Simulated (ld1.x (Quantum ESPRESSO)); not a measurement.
# Pseudopotential generation for oxygen: PAW, LDA (PW92)

Do these settings give a usable potential? It is generated, then checked for transferability, scattering, ghosts and hardness.

Method: ld1.x (Quantum ESPRESSO) 7.5, LDA (PW92), scalar-relativistic.

### Step 1. The atom and the settings

The settings as typed:

- element: oxygen (O, Z = 8)
- type: PAW
- frozen core: [He]
- valence charge: 6
- reference configuration: 2s2 2p3 (charge +1)
- partial waves: 2s (bound): rcut 0.45, rcutus 0.65 bohr; 2s channel at 2.3 Ry: rcut 0.45, rcutus 0.65 bohr; 2p (bound): rcut 1.60, rcutus 2.10 bohr; 2p channel at 2.2 Ry: rcut 1.60, rcutus 2.10 bohr
- local potential: all-electron potential smoothed inside 0.55 bohr (lloc = -1)
- core correction: not asked for
- augmentation charge: BESSEL, radius 0.35 bohr

An earlier all-electron run gives the scale for the radii.

All-electron outer shells of the reference configuration (LDA (PW92), scalar-relativistic, ld1.x):

```json
{"shell": "1s", "level (eV)": "-529.72", "outermost node (bohr)": "–", "outermost maximum (bohr)": "0.13"}
{"shell": "2s", "level (eV)": "-39.40", "outermost node (bohr)": "0.28", "outermost maximum (bohr)": "0.86"}
{"shell": "2p", "level (eV)": "-24.59", "outermost node (bohr)": "–", "outermost maximum (bohr)": "0.78"}
{"shell": "3d", "level (eV)": "-1.76", "outermost node (bohr)": "–", "outermost maximum (bohr)": "6.66"}
```

### Step 2. Generating the potential

Contents of O.in:

```
 &input
   title='O', zed=8., rel=1, dft='PW', iswitch=3,
   config='[He] 2s2 2p3',
   nld=2, rlderiv=2.30, eminld=-5.0, emaxld=5.0, deld=0.02
 /
 &inputp
   pseudotype=3, lpaw=.true., tm=.true., lloc=-1, rcloc=0.55,
   nlcc=.false.,
   which_augfun='BESSEL', rmatch_augfun=0.35,
   file_pseudopw='O.UPF', file_wfcaegen='ae.wfc', file_wfcncgen='nc.wfc', file_beta='beta', file_chi='chi', file_wfcusgen='us.wfc'
 /
4
2S  1  0   2.00   0.00  0.45  0.65  0.0
2S  1  0   0.00   2.30  0.45  0.65  0.0
2P  2  1   3.00   0.00  1.60  2.10  0.0
2P  2  1   0.00   2.20  1.60  2.10  0.0
 &test
   configts(1)='2s2 2p3'
 /
```

Run with:

```sh
$ ld1.x < O.in > O.out
```

The output, O.out (without the banner and most projector matrices):

```text
     Program LD1 v.7.5
     --------------------------- All-electron run ----------------------------

     O
     scalar relativistic calculation

     atomic number is  8.00
     dft =PW   lsd =0 sic =0 latt =0  beta=0.20 tr2=1.0E-14
     Exchange-correlation= PW
                           (   1   4   0   0   0   0   0)
     mesh =1095 r(mesh) =  99.04343 a.u. xmin = -7.00 dx = 0.01250
     1 Ry =  13.60569312 eV, c = 137.03599908

     n l     nl                  e(Ry)          e(Ha)          e(eV)
     1 0     1S 1( 2.00)       -38.9336       -19.4668      -529.7184
     2 0     2S 1( 2.00)        -2.8959        -1.4479       -39.4001
     2 1     2P 1( 3.00)        -1.8073        -0.9037       -24.5901

     final scf error:  1.8E-15 reached in  17 iterations

     Etot =    -147.833561 Ry,     -73.916780 Ha,   -2011.378058 eV

     Ekin =     147.391973 Ry,      73.695986 Ha,    2005.369953 eV
     Encl =    -343.996626 Ry,    -171.998313 Ha,   -4680.312535 eV
     Eh   =      63.419483 Ry,      31.709742 Ha,     862.866026 eV
     Exc  =     -14.648390 Ry,      -7.324195 Ha,    -199.301502 eV

     normalization and overlap integrals

     s(1S/1S) =  1.000000  <r> =   0.2006  <r2> =    0.0544  r(max) =   0.1298
     s(2S/2S) =  1.000000  <r> =   1.0907  <r2> =    1.4301  r(max) =   0.8569
     s(2P/2P) =  1.000000  <r> =   1.1085  <r2> =    1.5701  r(max) =   0.7753

     ------------------------ End of All-electron run ------------------------

     --------------------- Generating PAW atomic setup --------------------

      Generating local potential from pseudized AE potential:
      Matching radius rcloc =   0.5500

      Local pseudo, rcloc= 0.546 Estimated cut-off energy=    77.98 Ry

      Computing core charge for PAW:

       r > 0.34 : true rho core
       r < 0.34 : rho core = a sin(br)/r    a=  12.10  b=   7.45

      Integrated core pseudo-charge :   0.82
      Wfc-us  2S rcutus= 0.651  Estimated cut-off energy=    97.83 Ry
      Wfc-us  2S rcutus= 0.651  Estimated cut-off energy=   104.94 Ry
      Wfc-us  2P rcutus= 2.108  Estimated cut-off energy=    18.69 Ry
      Wfc-us  2P rcutus= 2.108  Estimated cut-off energy=    17.89 Ry

     Required augmentation: BESSEL   radius:    0.350000
     Suggested rho cutoff for augmentation: 437.85 Ry

     Estimated PAW energy =  -38.947990 Ryd

     The PAW screened D coefficients
     1.51768     2.11086     0.00000     0.00000
     2.11086     2.91502     0.00000     0.00000
     0.00000     0.00000    -1.29775    -0.19977
     0.00000     0.00000    -0.19977     0.44330

     The PAW descreened D coefficients (US)
     2.46889     3.03825     0.00000     0.00000
     3.03825     3.83724     0.00000     0.00000
     0.00000     0.00000    21.88979    11.22480
     0.00000     0.00000    11.22480     3.21968

     ------------------- End of pseudopotential generation -------------------

     [... the all-electron block is printed once more ...]


     Computing logarithmic derivative in   2.28606
     Computing logarithmic derivative in   2.28606
     Computing the partial wave expansion
     R is outside the sphere for l=    0 j= 0.00
     R is outside the sphere for l=    0 j= 0.00
     R is outside the sphere for l=    1 j= 0.00
     R is outside the sphere for l=    1 j= 0.00

     ---------------------- Testing the pseudopotential ----------------------

     O
     scalar relativistic calculation

     atomic number is  8.00   valence charge is  6.00
     dft = SLA  PW   NOGX NOGC   lsd =0 sic =0 latt =0  beta=0.20 tr2=1.0E-14
     mesh =1095 r(mesh) =  99.04343 xmin = -7.00 dx = 0.01250

     n l     nl             e AE (Ry)        e PS (Ry)    De AE-PS (Ry)
     1 0     2S   1( 2.00)       -2.89585       -2.89589        0.00004
     2 1     2P   1( 3.00)       -1.80734       -1.80734       -0.00000

     eps = 5.1E-15  iter =  6

     Etot =    -147.833561 Ry,     -73.916780 Ha,   -2011.378058 eV
     Etotps =   -38.948069 Ry,     -19.474034 Ha,    -529.915473 eV

     Ekin =      32.062725 Ry,      16.031362 Ha,     436.235592 eV
     Encl =     -77.164851 Ry,     -38.582425 Ha,   -1049.881278 eV
     Ehrt =      20.802445 Ry,      10.401222 Ha,     283.031679 eV
     Ecxc =     -14.648388 Ry,      -7.324194 Ha,    -199.301466 eV

     ---------------------- End of pseudopotential test ----------------------
```

It took 0.58 s on 1 thread of Neoverse-V1, shared host. This counts the later configuration tests of the new file too.

Partial waves on a coarse radial grid (AE all-electron, PS pseudo):

```tsv
r (bohr)	2p AE	2p PS	2s AE	2s PS
0.105	0.1238	0.0114	-0.4413	0.0749
0.210	0.3429	0.0446	-0.2275	0.1829
0.315	0.5485	0.0970	0.1336	0.3389
0.420	0.7075	0.1647	0.4641	0.5300
0.525	0.8153	0.2424	0.7116	0.7212
0.630	0.8776	0.3244	0.8721	0.8721
0.735	0.9032	0.4049	0.9584	0.9584
0.840	0.9010	0.4782	0.9876	0.9876
0.945	0.8789	0.5399	0.9758	0.9758
1.050	0.8432	0.5864	0.9364	0.9364
1.155	0.7988	0.6159	0.8797	0.8797
1.260	0.7492	0.6277	0.8133	0.8133
1.365	0.6971	0.6229	0.7426	0.7426
1.470	0.6445	0.6037	0.6713	0.6713
1.575	0.5926	0.5733	0.6020	0.6020
1.680	0.5424	0.5350	0.5363	0.5363
1.785	0.4945	0.4926	0.4750	0.4750
1.890	0.4494	0.4492	0.4188	0.4188
1.995	0.4071	0.4071	0.3677	0.3677
2.100	0.3678	0.3678	0.3217	0.3217
2.205	0.3316	0.3316	0.2806	0.2806
2.310	0.2983	0.2983	0.2440	0.2440
2.415	0.2678	0.2678	0.2117	0.2117
2.520	0.2400	0.2400	0.1833	0.1833
2.625	0.2147	0.2147	0.1583	0.1583
2.730	0.1919	0.1919	0.1365	0.1365
```

### Step 3. Testing the new file in other configurations

Contents of O.test.in:

```
 &input
   title='O', zed=8., rel=1, dft='PW', iswitch=2,
   config='[He] 2s2 2p3'
 /
 &test
   file_pseudo='O.UPF', nconf=10,
   configts(1)='2s2 2p3',
   configts(2)='2s2 2p4',
   configts(3)='2s2 2p2',
   configts(4)='2s2 2p1',
   configts(5)='2s2 2p3.5',
   configts(6)='2s1 2p5',
   configts(7)='2s0 2p6',
   configts(8)='2s2 2p4.3',
   configts(9)='2s2 2p3', lsdts(9)=1,
   configts(10)='2s2 2p4', lsdts(10)=1
 /
```

Run with:

```sh
$ ld1.x < O.test.in > O.test.out
```

O.test.out, the pseudopotential blocks:

```text
     ---------------------- Testing the pseudopotential ----------------------

     O
     scalar relativistic calculation

     atomic number is  8.00   valence charge is  6.00
     dft =SLA  PW   NOGX NOGC   lsd =0 sic =0 latt =0  beta=0.20 tr2=1.0E-14
     mesh =1095 r(mesh) =  99.04343 xmin = -7.00 dx = 0.01250

     n l     nl             e AE (Ry)        e PS (Ry)    De AE-PS (Ry)
     1 0     2S   1( 2.00)       -2.89585       -2.89589        0.00004
     2 1     2P   1( 3.00)       -1.80734       -1.80734       -0.00000

     eps = 5.1E-15  iter =  6

     Etot =    -147.833561 Ry,     -73.916780 Ha,   -2011.378058 eV
     Etotps =   -38.948069 Ry,     -19.474034 Ha,    -529.915473 eV

     Ekin =      32.062725 Ry,      16.031362 Ha,     436.235592 eV
     Encl =     -77.164851 Ry,     -38.582425 Ha,   -1049.881278 eV
     Ehrt =      20.802445 Ry,      10.401222 Ha,     283.031679 eV
     Ecxc =     -14.648388 Ry,      -7.324194 Ha,    -199.301466 eV

     ---------------------- End of pseudopotential test ----------------------
```

9 tests gave no usable energy difference (2s2 2p4; 2s2 2p2; 2s2 2p1; 2s2 2p3.5; others); the test run stopped with "negative rho".

### Step 4. Scattering by logarithmic derivatives

Taken from the files of the generation run. The phase is arctan(r·u′/u) with u = r·R, unwrapped, with energies in Ry. A pole is an energy at which the radial function vanishes at the test radius. The pseudo phase is shifted by a multiple of π to meet the all-electron one at the reference energy. Levels narrower than the energy grid can be missing from the poles. The last column is the largest difference on the grid between −1 and +1 Ry.

| channel | radius (bohr) | reference (Ry) | poles AE | poles PS | window around the reference with phases within 0.05 rad (Ry) | largest difference near zero (rad) |
| --- | --- | --- | --- | --- | --- | --- |
| s | 2.29 | -2.90 | -2.70, 4.39 | -2.70, 4.38 | the whole range | 0.000 |
| p | 2.29 | -1.81 | -1.57, 4.40 | -1.57, 4.32 | the whole range | 0.015 |

Phases (rad) along the scan:

```tsv
E (Ry)	p AE	p PS	s AE	s PS
-5.00	1.350	1.349	1.329	1.329
-4.48	1.333	1.332	1.301	1.301
-3.96	1.310	1.308	1.252	1.252
-3.44	1.276	1.274	1.110	1.110
-2.92	1.218	1.216	-1.164	-1.164
-2.40	1.065	1.062	-1.714	-1.714
-1.88	-0.805	-0.806	-1.814	-1.814
-1.36	-1.694	-1.696	-1.891	-1.891
-0.84	-1.839	-1.842	-1.987	-1.987
-0.32	-1.960	-1.965	-2.142	-2.141
0.20	-2.141	-2.149	-2.457	-2.457
0.72	-2.529	-2.542	-3.164	-3.164
1.24	-3.389	-3.400	-3.939	-3.939
1.76	-4.099	-4.100	-4.303	-4.303
2.28	-4.389	-4.389	-4.471	-4.471
2.80	-4.527	-4.528	-4.566	-4.566
3.32	-4.609	-4.611	-4.628	-4.628
3.84	-4.665	-4.670	-4.674	-4.674
4.36	-4.709	-4.716	-4.710	-4.711
4.88	-4.747	-4.758	-4.742	-4.746
```

### Step 5. Plane-wave convergence, by spherical Bessel functions

This step uses the generator's waves and projectors in a separate script. Basis: spherical Bessel functions vanishing at 20 bohr, q² up to the cutoff; potential fixed at the reference.

All-electron valence levels (Ry): 2s -2.8958, 2p -1.8073. The lowest levels of each channel (Ry) by cutoff; the last column sums, over occupied levels, occupation times the distance from the level at 400 Ry. A positive value at high cutoff is not a bound level.

```tsv
cutoff (Ry)	s #1	p #1	d #1	f #1	Σ f·Δε (mRy)
8	-2.7463	-1.4208	-0.1277	-0.0413	1458.7
15	-2.7784	-1.8052	-0.1280	-0.0413	241.5
25	-2.7953	-1.8071	-0.1281	-0.0413	201.9
40	-2.8470	-1.8073	-0.1282	-0.0413	97.9
55	-2.8759	-1.8073	-0.1282	-0.0413	40.1
80	-2.8920	-1.8073	-0.1282	-0.0413	7.9
110	-2.8954	-1.8073	-0.1282	-0.0413	1.0
120	-2.8955	-1.8073	-0.1282	-0.0413	0.9
160	-2.8957	-1.8073	-0.1282	-0.0413	0.6
400	-2.8960	-1.8073	-0.1282	-0.0413	0.0
```

The sum stays within 10 mRy from 80 Ry and within 1 mRy from 120 Ry. The sum leaves out empty levels, which can need more. Ghost test: no level below the all-electron spectrum of its channel (s, p, d, f tested).

### Step 6. What came out

| quantity | value |
| --- | --- |
| cutoffs for 10 and 1 mRy, occupied levels | 80 Ry and 120 Ry |
| bound ghosts | none found |
| configuration tests | no usable energy difference |
| largest phase difference near zero energy, channels read | 0.015 rad |
| lowest eigenvalue of the overlap (Bessel basis) | 0.622 (s) |

**Reading.** The test run broke off, so later configurations gave nothing; no test gave an energy difference. It counts as hard, with 80 Ry needed at the looser tolerance. The slowest occupied level is 2s: taken alone it needs 100 Ry to come within 1 mRy, against 18 Ry for 2p. No bound ghost shows below the valence levels. Near zero energy the phases of the channels with partial waves agree within 0.015 rad.
